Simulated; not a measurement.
# H8OSi3: molecular dynamics, part 2 of 2

Aim: follow the molecule's vibrations and see whether its bonds hold. The start is relaxed first. Runs: 250 steps of 0.25 fs at constant energy, with velocities drawn for 2000 K; 250 steps of 0.5 fs at constant energy, with velocities drawn for 2000 K. SMILES of the start: [SiH3]O[SiH2][SiH3].

RKS CAM-B3LYP-D4/STO-3G. The steps go on from the part before.

### 9 Run 2

250 steps of 0.5 fs at constant energy, with velocities drawn for 2000 K, from the relaxed start.

Input file input.yaml:

```yaml
crystal:
  periodic: [false, false, false]
  atoms:
    - { symbol: Si, position_ang: [0.135609, 0.119469, -0.13839] }
    - { symbol: Si, position_ang: [-0.191444, -0.099186, 2.08537] }
    - { symbol: H, position_ang: [-1.531835, -0.525984, 2.387792] }
    - { symbol: H, position_ang: [0.711706, -1.08544, 2.616701] }
    - { symbol: H, position_ang: [0.04393, 1.137498, 2.781749] }
    - { symbol: H, position_ang: [1.534576, 0.332699, -0.411533] }
    - { symbol: O, position_ang: [-0.660681, 1.437728, -0.852519] }
    - { symbol: Si, position_ang: [-2.351207, 1.42328, -0.855614] }
    - { symbol: H, position_ang: [-2.884806, 1.45537, 0.486379] }
    - { symbol: H, position_ang: [-2.777452, 2.600192, -1.56388] }
    - { symbol: H, position_ang: [-2.882451, 0.24988, -1.509104] }
    - { symbol: H, position_ang: [-0.249445, -1.112606, -0.79275] }
basis:
  gaussian: { orbitals: STO-3G }
hamiltonian:
  xc: cam_b3lyp
  dispersion: d4
md:
  timestep: 0.5
  n_steps: 250
  ensemble: nve
  temperature: 2000.0
  initial_velocities: maxwell_boltzmann
  seed: 354787
```

Run with:

```sh
$ dft run input.yaml --threads 1 --pin off --max-ram 2048MiB --backend cpu --events-out ev --progress --plain --runs-dir out
```

Log (excerpt; [...] marks lines left out):

```text
Warning: RAYON_NUM_THREADS=1 ignored (pool sized by the plan → 1); use --threads N
[...]
Functional definition: CAM-B3LYP
[...]
526 factors; integrals over basis functions are off by at most 9.5e-6 eV
229 factors; integrals over basis functions are off by at most 4.8e-7 eV
[...]
mean field -25506.18426112 eV, -937.3349828833 hartree, gradient 3.1e-5 eV, S^2 0.000000; 0 other end points of the search recorded, 0 dependent functions left out
[...]
reference -25506.18436093 eV, -937.3349865514 hartree; 29, 29 occupied and 11, 11 virtual orbitals, 526 factors
md step     0: t =     0.00 fs  T =  2000.0 K  F+E_penalty+E_count = -25506.43999370 eV  E_kin = 2.585200 eV  conserved = -25503.85479372 eV  (21 SCF iters)
[...]
md step    17: t =     8.50 fs  T =   608.6 K  F+E_penalty+E_count = -25504.63291654 eV  E_kin = 0.786628 eV  conserved = -25503.84628866 eV  (23 SCF iters, 3 dispersion substeps)
[...]
md step    34: t =    17.00 fs  T =  1383.3 K  F+E_penalty+E_count = -25505.64035731 eV  E_kin = 1.788054 eV  conserved = -25503.85230308 eV  (23 SCF iters, 3 dispersion substeps)
[...]
md step    51: t =    25.50 fs  T =  1469.4 K  F+E_penalty+E_count = -25505.75159974 eV  E_kin = 1.899339 eV  conserved = -25503.85226101 eV  (23 SCF iters, 3 dispersion substeps)
[...]
md step    68: t =    34.00 fs  T =   782.1 K  F+E_penalty+E_count = -25504.85757300 eV  E_kin = 1.010964 eV  conserved = -25503.84660911 eV  (23 SCF iters, 3 dispersion substeps)
md step    69: t =    34.50 fs  T =   799.3 K  F+E_penalty+E_count = -25504.88018193 eV  E_kin = 1.033197 eV  conserved = -25503.84698461 eV  (23 SCF iters, 3 dispersion substeps)
```

### 10 The log goes on: dynamics from the start

The log, continued (excerpt; [...] marks lines left out):

```text
md step    70: t =    35.00 fs  T =   847.4 K  F+E_penalty+E_count = -25504.94312520 eV  E_kin = 1.095348 eV  conserved = -25503.84777750 eV  (23 SCF iters, 3 dispersion substeps)
[...]
md step    93: t =    46.50 fs  T =  1281.8 K  F+E_penalty+E_count = -25505.50486306 eV  E_kin = 1.656854 eV  conserved = -25503.84800894 eV  (23 SCF iters, 3 dispersion substeps)
[...]
md step   116: t =    58.00 fs  T =  1123.5 K  F+E_penalty+E_count = -25505.30039520 eV  E_kin = 1.452179 eV  conserved = -25503.84821632 eV  (21 SCF iters, 3 dispersion substeps)
[...]
md step   139: t =    69.50 fs  T =  1190.2 K  F+E_penalty+E_count = -25505.38852773 eV  E_kin = 1.538497 eV  conserved = -25503.85003039 eV  (23 SCF iters, 3 dispersion substeps)
[...]
md step   160: t =    80.00 fs  T =  1128.3 K  F+E_penalty+E_count = -25505.30866728 eV  E_kin = 1.458394 eV  conserved = -25503.85027337 eV  (23 SCF iters, 3 dispersion substeps)
md step   161: t =    80.50 fs  T =  1177.6 K  F+E_penalty+E_count = -25505.37304298 eV  E_kin = 1.522163 eV  conserved = -25503.85088041 eV  (23 SCF iters, 3 dispersion substeps)
```

### 11 The log goes on: dynamics from the start

The log, continued (excerpt; [...] marks lines left out):

```text
md step   162: t =    81.00 fs  T =  1214.4 K  F+E_penalty+E_count = -25505.42079909 eV  E_kin = 1.569702 eV  conserved = -25503.85109756 eV  (23 SCF iters, 3 dispersion substeps)
[...]
md step   180: t =    90.00 fs  T =  1460.3 K  F+E_penalty+E_count = -25505.73761918 eV  E_kin = 1.887549 eV  conserved = -25503.85007047 eV  (23 SCF iters, 3 dispersion substeps)
[...]
md step   198: t =    99.00 fs  T =  1010.5 K  F+E_penalty+E_count = -25505.15570894 eV  E_kin = 1.306231 eV  conserved = -25503.84947828 eV  (26 SCF iters, 3 dispersion substeps)
[...]
md step   216: t =   108.00 fs  T =  1268.9 K  F+E_penalty+E_count = -25505.48976737 eV  E_kin = 1.640190 eV  conserved = -25503.84957715 eV  (25 SCF iters, 3 dispersion substeps)
[...]
Atom 2 at    -0.613886    -1.451828     1.999454 Å, force    -0.058755     0.397869     0.489724 eV/Å
Atom 3 at     1.091241    -0.305545     2.767314 Å, force     1.841499     0.208716     1.125560 eV/Å
Atom 4 at    -1.110371     0.624337     2.951270 Å, force     0.945341    -0.171435    -0.643801 eV/Å
Atom 5 at     1.386930     1.177468    -0.078568 Å, force     0.452166    -0.824126    -0.368906 eV/Å
Atom 6 at    -0.804033     1.557146    -0.707852 Å, force    -0.513740    -1.328080    -0.983312 eV/Å
Atom 7 at    -2.439786     1.176668    -1.052922 Å, force    -0.709417    -1.364527     1.574834 eV/Å
Atom 8 at    -3.035096     0.851091     0.226075 Å, force     0.120589    -0.125700     0.024072 eV/Å
Atom 9 at    -3.137809     2.320034    -1.417730 Å, force    -0.227429     1.433726    -0.710469 eV/Å
Atom 10 at    -2.994276     0.111238    -1.900776 Å, force     1.150111     0.302432    -0.032891 eV/Å
Atom 11 at     0.408723    -1.083907    -0.744606 Å, force    -0.412574     2.463610     0.667281 eV/Å
Dipole moment:     0.059086    -0.122615    -0.122988 e Å
```

Wall time 11 min (1 thread of Arm Neoverse V1, shared host); peak memory 0.12 GiB.

### 12 The trajectory

The trajectory, every 10 steps (energies from step 0):

| time (fs) | T (K) | potential energy change (meV/atom) | total energy change (meV/atom) |
| --- | --- | --- | --- |
| 0.0 | 2000 | 0.0 | 0.00 |
| 5.0 | 1252 | 80.8 | 0.23 |
| 10.0 | 690 | 141.7 | 0.61 |
| 15.0 | 1099 | 97.7 | 0.64 |
| 20.0 | 1226 | 84.0 | 0.54 |
| 25.0 | 1496 | 54.5 | 0.19 |
| 30.0 | 1280 | 77.8 | 0.18 |
| 35.0 | 847 | 124.7 | 0.58 |
| 40.0 | 1173 | 89.7 | 0.60 |
| 45.0 | 1423 | 62.6 | 0.45 |
| 50.0 | 1234 | 82.8 | 0.30 |
| 55.0 | 1117 | 95.4 | 0.26 |
| 60.0 | 1304 | 75.4 | 0.46 |
| 65.0 | 1342 | 71.5 | 0.53 |
| 70.0 | 1128 | 94.4 | 0.48 |
| 75.0 | 1110 | 96.2 | 0.33 |
| 80.0 | 1128 | 94.3 | 0.38 |
| 85.0 | 1360 | 69.4 | 0.48 |
| 90.0 | 1460 | 58.5 | 0.39 |
| 95.0 | 1058 | 101.9 | 0.46 |
| 100.0 | 1052 | 102.6 | 0.46 |
| 105.0 | 1237 | 82.7 | 0.44 |
| 110.0 | 1297 | 76.2 | 0.45 |
| 115.0 | 1342 | 71.3 | 0.37 |
| 120.0 | 1081 | 99.4 | 0.42 |
| 125.0 | 1103 | 97.1 | 0.50 |

time (fs), T (K) and a bar:
```
      0.0       2000 ##############################
      5.5       1184 ########
     11.0        886 
     16.5       1305 ###########
     21.5       1143 #######
     27.0       1269 ##########
     32.5        934 #
     38.0       1181 ########
     43.5       1570 ##################
     49.0       1287 ###########
     54.5       1058 #####
     60.0       1304 ###########
     65.0       1342 ############
     70.5       1075 #####
     76.0       1051 ####
     81.5       1235 #########
     87.0       1542 ##################
     92.5       1258 ##########
     98.0        978 ##
    103.5       1228 #########
    108.5       1271 ##########
    114.0       1357 #############
    119.5       1076 #####
    125.0       1103 ######
```

Maxima of the velocity power spectrum (cm⁻¹, relative height; resolution about 530 cm⁻¹): 730 (78), 2600 (33).

### 13 Snapshots as a file

Extended XYZ, with forces in eV/Å:

```xyz
12
time_fs=15.5 T=1144 dE=1.1144
Si    0.096    0.122   -0.183   -0.787    1.794    3.312
Si   -0.161   -0.111    2.128   -0.053    2.597   -1.097
H    -1.501    0.444    2.229    0.172   -0.503    0.586
H    -0.065   -1.409    2.665   -0.055   -0.815    0.289
H     0.691    0.837    2.932   -0.683   -1.126   -0.984
H     1.353    0.548   -0.355    3.390    0.636   -0.395
O    -0.665    1.490   -0.836   -0.089    0.289    0.911
Si   -2.343    1.398   -0.849   -0.116   -2.310   -1.293
H    -3.214    1.331    0.292    0.330    0.309    0.455
H    -2.753    2.381   -1.749   -0.589    1.086   -0.534
H    -2.464    0.096   -1.515   -0.775    0.432    0.240
H     0.013   -1.026   -0.895   -0.747   -2.389   -1.489
12
time_fs=31.0 T=1207 dE=1.0283
Si    0.175    0.148   -0.139   -1.415    0.430   -0.151
Si   -0.181   -0.083    2.092    0.134   -1.987    0.701
H    -0.958    0.901    2.820    0.249    0.026   -0.404
H    -0.809   -1.434    2.473    0.988    1.810   -0.634
H     1.209   -0.057    2.551   -0.752   -0.075    0.376
H     1.625    0.119   -0.379   -0.784    0.326   -0.145
O    -0.664    1.554   -0.730   -0.092   -0.775   -1.157
Si   -2.393    1.317   -0.933    0.666    2.388    1.969
H    -2.694    1.604    0.481   -0.755   -0.612   -0.656
H    -2.896    2.506   -1.633    0.447   -0.728    0.000
H    -3.174    0.182   -1.396    0.772   -0.185   -0.021
H    -0.501   -0.886   -0.885    0.542   -0.616    0.122
12
time_fs=47.0 T=1269 dE=0.9515
Si    0.148    0.197   -0.098    2.686   -2.029   -2.169
Si   -0.148   -0.085    2.066   -1.007    0.173    0.990
H    -0.115    1.092    2.972   -0.420   -0.883   -0.714
H    -1.423   -0.830    1.943    0.492    0.981    0.771
H     0.700   -1.066    2.636    0.651   -0.279    0.096
H     1.583    0.351   -0.715   -2.271   -0.075    1.325
O    -0.709    1.509   -0.737   -0.125    0.011    0.202
Si   -2.380    1.328   -0.914   -0.351   -0.251   -1.359
H    -3.198    1.348    0.295    0.391    0.283   -0.243
H    -2.789    2.350   -1.918    0.139   -0.692    1.032
H    -2.540    0.001   -1.498   -0.384    0.356    0.094
H    -0.239   -1.262   -0.497    0.200    2.405   -0.025
12
time_fs=62.5 T=1570 dE=0.5589
Si    0.153    0.227   -0.111    0.700   -1.429   -1.008
Si   -0.135   -0.122    2.099    0.482    0.427   -0.054
H     0.603    0.932    2.733    0.787   -0.408    0.188
H    -1.388    0.417    2.408   -1.467   -0.317    0.189
H     0.075   -1.438    2.687   -0.023    0.477   -0.243
H     1.511    0.719   -0.308   -0.193   -0.482   -0.042
O    -0.743    1.487   -0.726   -0.155    0.957    0.304
Si   -2.375    1.298   -0.942   -1.113   -1.532   -1.213
H    -3.275    1.361    0.150    0.042    0.077    1.032
H    -2.812    2.323   -1.803   -0.076    0.662   -0.625
H    -2.696   -0.008   -1.571    0.386    0.804    0.320
H    -0.172   -0.923   -1.038    0.630    0.763    1.152
12
time_fs=78.0 T=970 dE=1.3372
Si    0.215    0.227   -0.133   -3.693    1.859    2.215
Si   -0.146   -0.092    2.148   -0.287   -3.334   -1.902
H     1.210   -0.230    2.498    0.773    0.562    1.003
H    -0.965    0.755    2.924   -0.111    0.832    0.318
H    -0.617   -1.490    2.443    0.124    1.428   -0.429
H     1.515    0.569   -0.147    2.849    1.327   -0.185
O    -0.757    1.568   -0.680    0.335   -1.510   -1.364
Si   -2.449    1.252   -1.013    1.994    0.059    1.267
H    -2.758    1.345    0.375   -1.519   -0.192    0.329
H    -2.819    2.401   -1.744   -0.513    0.545   -0.410
H    -3.055    0.067   -1.626    0.654    0.253    0.198
H     0.236   -0.862   -0.975   -0.608   -1.830   -1.039
12
time_fs=94.0 T=1148 dE=1.1066
Si    0.230    0.295   -0.078    0.456    2.203    0.479
Si   -0.111   -0.139    2.129    1.325    2.229    1.358
H     0.792   -1.038    2.890   -0.643    0.426   -0.953
H    -0.075    1.165    2.936   -0.386   -1.807   -1.032
H    -1.423   -0.680    2.052   -0.506   -0.213    0.520
H     1.495    0.910   -0.541   -0.407   -1.006    0.531
O    -0.790    1.493   -0.764    0.079    0.441    1.244
Si   -2.445    1.264   -0.980   -1.517    0.032   -1.499
H    -3.564    1.041   -0.048    1.206    0.064    0.455
H    -3.056    2.342   -1.812    1.102   -0.638    0.610
H    -2.363    0.070   -1.756   -0.705   -0.524   -0.416
H    -0.055   -0.984   -0.552   -0.003   -1.208   -1.298
12
time_fs=109.5 T=1285 dE=0.9299
Si    0.207    0.371   -0.030    2.382   -3.498   -2.922
Si   -0.096   -0.140    2.103    0.326    0.809    1.556
H     0.109   -1.559    2.488   -0.001    1.177   -0.241
H     0.686    0.866    2.886   -0.288   -1.360   -0.483
H    -1.425    0.285    2.432   -0.333   -0.413    0.069
H     1.720    0.560   -0.308   -2.268    0.580    0.457
O    -0.818    1.456   -0.729    0.023    1.265   -0.141
Si   -2.446    1.206   -1.023    0.247    0.741    0.694
H    -3.122    0.968    0.281    0.134    0.250   -1.041
H    -2.708    2.495   -1.655   -0.693   -0.494    0.281
H    -2.775    0.137   -1.944    0.139   -0.016    0.158
H    -0.030   -0.830   -0.967    0.331    0.959    1.612
12
time_fs=125.0 T=1103 dE=1.1648
Si    0.218    0.319   -0.065    0.501    0.267   -0.110
Si   -0.104   -0.091    2.134   -3.089   -1.259   -1.032
H    -0.614   -1.452    2.000   -0.059    0.398    0.490
H     1.091   -0.305    2.767    1.841    0.209    1.126
H    -1.110    0.624    2.951    0.945   -0.171   -0.644
H     1.387    1.177   -0.079    0.452   -0.824   -0.369
O    -0.804    1.557   -0.708   -0.514   -1.328   -0.983
Si   -2.440    1.177   -1.053   -0.709   -1.365    1.575
H    -3.035    0.851    0.226    0.121   -0.126    0.024
H    -3.138    2.320   -1.418   -0.227    1.434   -0.711
H    -2.994    0.111   -1.901    1.150    0.302   -0.033
H     0.409   -1.084   -0.745   -0.413    2.464    0.667
```

Reading of run 2. The temperature starts at 2000 K and averages 1216 K in the second half, where it ranges from 962 to 1570 K; a mean near half the start is what vibrations about a minimum give, since they share energy equally between motion and strain. The total energy strays from its start by at most 0.72 meV/atom, 0.5 % of the mean kinetic energy, which is good for a step of 0.5 fs. The bonding pattern survives the run.

### 14 Outcome

This closing draws on all 2 parts.

| quantity | value |
| --- | --- |
| relaxation of the start | 16 moves, 0.171 eV lower |
| run 1: length | 250 steps of 0.25 fs |
| run 1: temperature, first and last step | 2000 and 1281 K |
| run 1: temperature, second half | mean 1105 K, from 720 to 1459 K |
| run 1: potential energy, second half | +97 meV/atom from this run's first step |
| run 1: largest change of the total energy | 0.39 meV/atom |
| run 1: bonds formed or broken | 0 |
| run 2: length | 250 steps of 0.5 fs |
| run 2: temperature, first and last step | 2000 and 1103 K |
| run 2: temperature, second half | mean 1216 K, from 962 to 1570 K |
| run 2: potential energy, second half | +85 meV/atom from this run's first step |
| run 2: largest change of the total energy | 0.72 meV/atom |
| run 2: bonds formed or broken | 0 |

What this shows: Mean temperatures of the second halves: 1105 K, 1216 K. No bond formed or broke in any run. A run of 125 fs with 12 atoms shows the motion but fixes no equilibrium value. The nuclei move classically, without zero-point motion, which matters most for hydrogen. The basis is very small, so the numbers are rough.
